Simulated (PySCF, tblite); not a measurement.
# C₂H₃Al₂BrCl₂: geometry, infrared bands and NMR shifts

Aim: predict the infrared bands and NMR shifts of C₂H₃Al₂BrCl₂ (`C#[C][Al-]1([Br])[Cl+][AlH2-][Cl+]1`).

Programs: tblite 0.8.0 and PySCF 2.14.0, with density-fitted response routines of our own. Each step states its level of theory. These are calculated values for one molecule in the gas phase, unless marked as measured. Atoms are numbered from 0 throughout.

## (1) The molecule as given

10 atoms, charge 0, multiplicity 1; geometry from: force field or distance geometry start.

Bonds of the start (Å): C0–C1 1.23, C1–Al2 1.93, Al2–Br3 2.35, Al2–Cl4 2.23, Cl4–Al5 2.22, Al5–Cl6 2.21, Cl6–Al2 2.23, C0–H7 1.06, Al5–H8 1.56, Al5–H9 1.59.

## (2) Optimising the geometry with GFN2-xTB

What the job is given:

```
{"job": {"kind": "relax", "xc": "GFN2-xTB", "basis": "xTB"}, "charge": 0, "multiplicity": 1}
C      3.366800    -0.612900    -0.691700
C      2.241900    -0.420400    -0.243200
Al     0.480600    -0.149500     0.506100
Br     0.453600     0.076600     2.844900
Cl    -1.046900    -1.612700    -0.197700
Al    -2.465000     0.096300    -0.278800
Cl    -0.703500     1.396900    -0.584000
H      4.333000    -0.784800    -1.083100
H     -3.522600     0.054400    -1.431300
H     -3.129100     0.402300     1.136200
```

Launch:

```sh
$ OMP_NUM_THREADS=1 python probes_run.py task.json out
```

One launch serves the whole session: the jobs run in the order shown.

What it wrote:

```text
step      E/eV     max force
  0    -579.81739    1.588
  1    -579.82120    3.748
  2    -579.90342    0.595
  3    -579.92473    0.400
  4    -579.93532    0.408
  5    -579.95701    0.507
  6    -579.97963    0.558
  7    -579.99992    0.525
  8    -580.01465    0.388
  9    -580.02554    0.302
 10    -580.03375    0.233
 11    -580.03942    0.224
 12    -580.04364    0.188
 13    -580.04772    0.184
 14    -580.05186    0.174
 15    -580.05607    0.203
 16    -580.06091    0.270
 17    -580.06578    0.248
 18    -580.06921    0.156
 19    -580.07135    0.143
 20    -580.07294    0.125
 21    -580.07480    0.147
 22    -580.07771    0.156
 23    -580.08127    0.192
 24    -580.08502    0.222
 25    -580.08918    0.218
 26    -580.09479    0.252
 27    -580.10275    0.298
 28    -580.11268    0.392
 29    -580.12375    0.415
 30    -580.13745    0.345
 31    -580.15244    0.405
 32    -580.16313    0.291
 33    -580.17001    0.218
 34    -580.17497    0.226
 35    -580.17378    0.240
 36    -580.18111    0.189
 37    -580.18370    0.153
 38    -580.18822    0.134
 39    -580.18919    0.087
 40    -580.19047    0.084
 41    -580.19157    0.144
 42    -580.19295    0.100
 43    -580.19403    0.091
 44    -580.19517    0.090
 45    -580.19615    0.148
 46    -580.19722    0.152
 47    -580.19837    0.105
 48    -580.19955    0.093
 49    -580.20083    0.182
 50    -580.20246    0.279
 51    -580.20451    0.324
 52    -580.20671    0.264
 53    -580.20855    0.145
 54    -580.20965    0.091
 55    -580.21006    0.129
 56    -580.21062    0.146
 57    -580.21098    0.119
 58    -580.21174    0.073
 59    -580.21212    0.094
 60    -580.21290    0.056
 61    -580.21327    0.060
 62    -580.21358    0.052
 63    -580.21384    0.055
 64    -580.21418    0.098
 65    -580.21465    0.104
 66    -580.21505    0.088
 67    -580.21529    0.048
 68    -580.21545    0.028
 69    -580.21560    0.055
 70    -580.21582    0.077
 71    -580.21619    0.101
 72    -580.21665    0.067
 73    -580.21700    0.063
 74    -580.21716    0.045
 75    -580.21721    0.016
 76    -580.21723    0.014
 77    -580.21724    0.011
 78    -580.21724    0.005
```

Along the way: (not every step is listed)

| step | energy from step 0 (eV) | largest force (eV/Å) |
| --- | --- | --- |
| 0 | 0.0000 | 1.5884 |
| 1 | -0.0038 | 3.7477 |
| 2 | -0.0860 | 0.5950 |
| 3 | -0.1073 | 0.3996 |
| 4 | -0.1179 | 0.4075 |
| 5 | -0.1396 | 0.5067 |
| 6 | -0.1622 | 0.5582 |
| 7 | -0.1825 | 0.5255 |
| 8 | -0.1973 | 0.3883 |
| 14 | -0.2345 | 0.1745 |
| 20 | -0.2555 | 0.1246 |
| 26 | -0.2774 | 0.2522 |
| 32 | -0.3457 | 0.2915 |
| 38 | -0.3708 | 0.1339 |
| 44 | -0.3778 | 0.0905 |
| 50 | -0.3851 | 0.2793 |
| 56 | -0.3932 | 0.1458 |
| 62 | -0.3962 | 0.0522 |
| 68 | -0.3981 | 0.0277 |
| 73 | -0.3996 | 0.0628 |
| 74 | -0.3998 | 0.0448 |
| 75 | -0.3998 | 0.0162 |
| 76 | -0.3998 | 0.0141 |
| 77 | -0.3998 | 0.0110 |
| 78 | -0.3998 | 0.0055 |

Close pairs (by a distance rule), those that changed most:

| bond | before (Å) | after (Å) | change (Å) |
| --- | --- | --- | --- |
| Al2–Br3 | 2.350 | 2.247 | -0.102 |
| Al5–H9 | 1.593 | 1.541 | -0.052 |
| Cl4–Al5 | 2.222 | 2.182 | -0.041 |
| Al5–Cl6 | 2.211 | 2.182 | -0.029 |
| Al5–H8 | 1.565 | 1.540 | -0.025 |
| C0–C1 | 1.226 | 1.210 | -0.016 |
| Al2–Cl6 | 2.232 | 2.217 | -0.015 |
| Al2–Cl4 | 2.229 | 2.215 | -0.014 |

The final coordinates are the input of the step that follows.

## (3) Vibrational analysis with GFN2-xTB

What the job is given:

```
{"job": {"kind": "ir", "xc": "GFN2-xTB", "basis": "xTB"}, "charge": 0, "multiplicity": 1}
C      2.811505    -0.601952    -1.047026
C      1.903177    -0.399761    -0.273934
Al     0.512222    -0.088996     1.030116
Br     0.875384     0.130907     3.237119
Cl    -1.100915    -1.537072     0.573745
Al    -2.217580     0.047854    -0.426423
Cl    -0.753928     1.535117     0.209974
H      3.593193    -0.776047    -1.733280
H     -2.090296    -0.147402    -1.948773
H     -3.523879     0.283481     0.355955
```

What it wrote:

```text
mode    cm-1     km/mol
  1      47.0      0.46
  2      58.7      3.95
  3      67.1      0.49
  4      88.4      2.62
  5     109.7      1.87
  6     164.1      4.01
  7     223.2     10.38
  8     237.0     36.80
  9     243.0      1.41
 10     288.4     20.25
 11     350.2     40.50
 12     376.9      1.21
 13     378.1     33.61
 14     415.6     31.77
 15     464.4    113.07
 16     599.7    449.27
 17     618.7     93.60
 18     687.9     40.83
 19     689.4     47.49
 20     751.7    405.32
 21    1805.5    109.23
 22    1824.7    311.23
 23    2142.0     51.33
 24    3329.2      1.45
```

The strongest bands and the atoms that carry them (share of the mass-weighted mode):

| cm⁻¹ | km/mol | atoms |
| --- | --- | --- |
| 464 | 113.1 | Al2 67 %, Br3 12 % |
| 600 | 449.3 | H8 43 %, H9 43 % |
| 619 | 93.6 | Al2 62 %, C0 19 %, C1 14 % |
| 689 | 47.5 | H7 81 %, C0 17 % |
| 752 | 405.3 | H9 47 %, H8 46 % |
| 1806 | 109.2 | H9 56 %, H8 43 % |
| 1825 | 311.2 | H8 54 %, H9 41 % |
| 2142 | 51.3 | C1 55 %, C0 36 % |

## (4) NMR shieldings: PBE0/pcSseg-1

Settings changed since step 3:

```diff
@@ -1,2 +1,2 @@
-{"job": {"kind": "ir", "xc": "GFN2-xTB", "basis": "xTB"}, "charge": 0, "multiplicity": 1}
+{"job": {"kind": "nmr", "xc": "PBE0", "basis": "pcSseg-1"}, "charge": 0, "multiplicity": 1}
 C      2.811505    -0.601952    -1.047026
```

With the program's defaults for keys left out, this is: GIAO PBE0/pcSseg-1 NMR shielding, non-relativistic, gas phase.

What it wrote:

```text
coarse grid: 50448 points
cycle   1  E = -4056.2698518641  dE = -4.423e-01  |g| = 7.959e-01  |ddm| = 3.336e+00
cycle   2  E = -4056.2765484976  dE = -6.697e-03  |g| = 5.196e-01  |ddm| = 1.089e+00
cycle   3  E = -4056.3251691323  dE = -4.862e-02  |g| = 1.671e-01  |ddm| = 6.207e-01
cycle   4  E = -4056.3302433366  dE = -5.074e-03  |g| = 9.088e-02  |ddm| = 1.657e-01
cycle   5  E = -4056.3322262243  dE = -1.983e-03  |g| = 1.932e-02  |ddm| = 7.035e-02
cycle   6  E = -4056.3323142690  dE = -8.804e-05  |g| = 2.478e-03  |ddm| = 1.547e-02
cycle   7  E = -4056.3323154692  dE = -1.200e-06  |g| = 7.840e-04  |ddm| = 4.009e-03
final grid: 98880 points
cycle   8  E = -4056.3323382470  dE = -1.813e-08  |g| = 9.682e-04  |ddm| = 2.968e-03
cycle   9  E = -4056.3323381967  dE =  5.032e-08  |g| = 1.163e-03  |ddm| = 2.424e-03
cycle  10  E = -4056.3323384424  dE = -2.457e-07  |g| = 7.081e-05  |ddm| = 1.231e-03
cycle  11  E = -4056.3323384433  dE = -9.431e-10  |g| = 4.110e-05  |ddm| = 7.837e-05
cycle  12  E = -4056.3323384438  dE = -4.320e-10  |g| = 4.757e-06  |ddm| = 3.031e-05
converged SCF energy = -4056.3323384438

GIAO shielding tensors (ppm)
atom      isotropic    diamagn.    paramagn.     s11        s22        s33       span
  0 C       81.423     260.720    -179.298     -7.009     -4.951    256.228    263.236
  1 C       92.126     252.458    -160.332     -7.926     -3.268    287.573    295.499
  2 Al     454.424     794.744    -340.320    400.605    415.425    547.242    146.637
  3 Br    2639.139    3123.371    -484.232   2440.993   2573.976   2902.448    461.455
  4 Cl     888.093    1150.709    -262.616    793.096    871.261    999.922    206.826
  5 Al     415.055     795.063    -380.008    359.162    377.224    508.778    149.616
  6 Cl     888.298    1151.180    -262.882    793.236    871.658    999.999    206.764
  7 H       29.811      32.811      -3.000     24.222     24.378     40.834     16.613
  8 H       27.161      28.809      -1.648     23.913     24.222     33.347      9.434
  9 H       27.217      28.025      -0.808     23.979     24.000     33.671      9.692
```

It took 56 s on 1 thread of Arm Neoverse N1, shared host; peak memory 0.99 GiB.

Shifts follow as δ = σ(reference) − σ, with reference shieldings (ppm) from runs at the same level and on the same kind of geometry: 1H TMS 31.72, 13C TMS 186.9, 27Al AlH4- 490.0, 35Cl HCl 950, 79Br HBr 2622. The references are single molecules in the gas phase. Shifts against hydride references such as AlH4− lie on their own scale. Atoms listed in one row are averaged.

| atoms | environment | σ (ppm) | δ (ppm) |
| --- | --- | --- | --- |
| C0 | terminal alkyne carbon | 81.4 | 105.5 |
| C1 | alkyne carbon | 92.1 | 94.8 |
| H8 | hydrogen on an aluminium bonded to 2 Cl, in a 4-membered ring | 27.16 | 4.56 |
| H9 | hydrogen on an aluminium bonded to 2 Cl, in a 4-membered ring | 27.22 | 4.50 |
| H7 | hydrogen on a terminal alkyne carbon | 29.81 | 1.91 |
| Al5 | aluminium bonded to 2 Cl, 2 H, in a 4-membered ring | 415.1 | 74.9 |
| Al2 | aluminium bonded to C, Br, 2 Cl, in a 4-membered ring | 454.4 | 35.5 |
| Br3 | bromine bonded to Al | 2639 | -17 |
| Cl4, Cl6 | chlorine bonded to 2 Al, in a 4-membered ring | 888 | 62 |

The run also stored atomic charges by several schemes (e):

| atoms | Mulliken | IAO | Hirshfeld | ESP fit |
| --- | --- | --- | --- | --- |
| C0 | -0.13 | -0.17 | -0.08 | -0.49 |
| C1 | -0.19 | -0.39 | -0.24 | -0.04 |
| Al2 | 0.90 | 0.82 | 0.39 | 0.39 |
| Br3 | -0.35 | -0.27 | -0.16 | -0.17 |
| Cl4, Cl6 | -0.30 | -0.22 | -0.01 | -0.13 |
| Al5 | 0.70 | 0.66 | 0.36 | 0.74 |

Mayer bond orders: C0–C1 2.48, C1–Al2 0.94, Al2–Br3 1.03, Al2–Cl4 0.56, Cl4–Al5 0.55, Al5–Cl6 0.55, Cl6–Al2 0.56.

## (5) What came out

```
                                                                quantity                 value
                               strongest single infrared mode (GFN2-xTB)  600 cm⁻¹, 449 km/mol
                                            zero-point energy (GFN2-xTB)         22.8 kcal/mol
                                  13C shifts against TMS (PBE0/pcSseg-1)       105.5, 94.8 ppm
                                   1H shifts against TMS (PBE0/pcSseg-1)  4.56, 4.50, 1.91 ppm
                               27Al shifts against AlH4- (PBE0/pcSseg-1)        74.9, 35.5 ppm
                                 79Br shifts against HBr (PBE0/pcSseg-1)               -17 ppm
35Cl shifts against HCl (PBE0/pcSseg-1, means over atoms taken as alike)                62 ppm
```

What this shows: Over 78 steps the energy fell by 0.400 eV; of the close pairs, Al2–Br3 changed most, 2.350 to 2.247 Å. All 24 modes are real, so the xTB geometry is a minimum. The strongest single mode, at 600 cm⁻¹, moves mainly H8 and H9. Unscaled tight-binding wavenumbers are off by several per cent, some by more. Its intensities can rank the bands wrongly. At PBE0/pcSseg-1: The widest tensor belongs to Br3: span 461 ppm, with a paramagnetic part of -484 ppm. Spin-orbit coupling is left out, which matters for shieldings and couplings at and beside the heavy atoms.
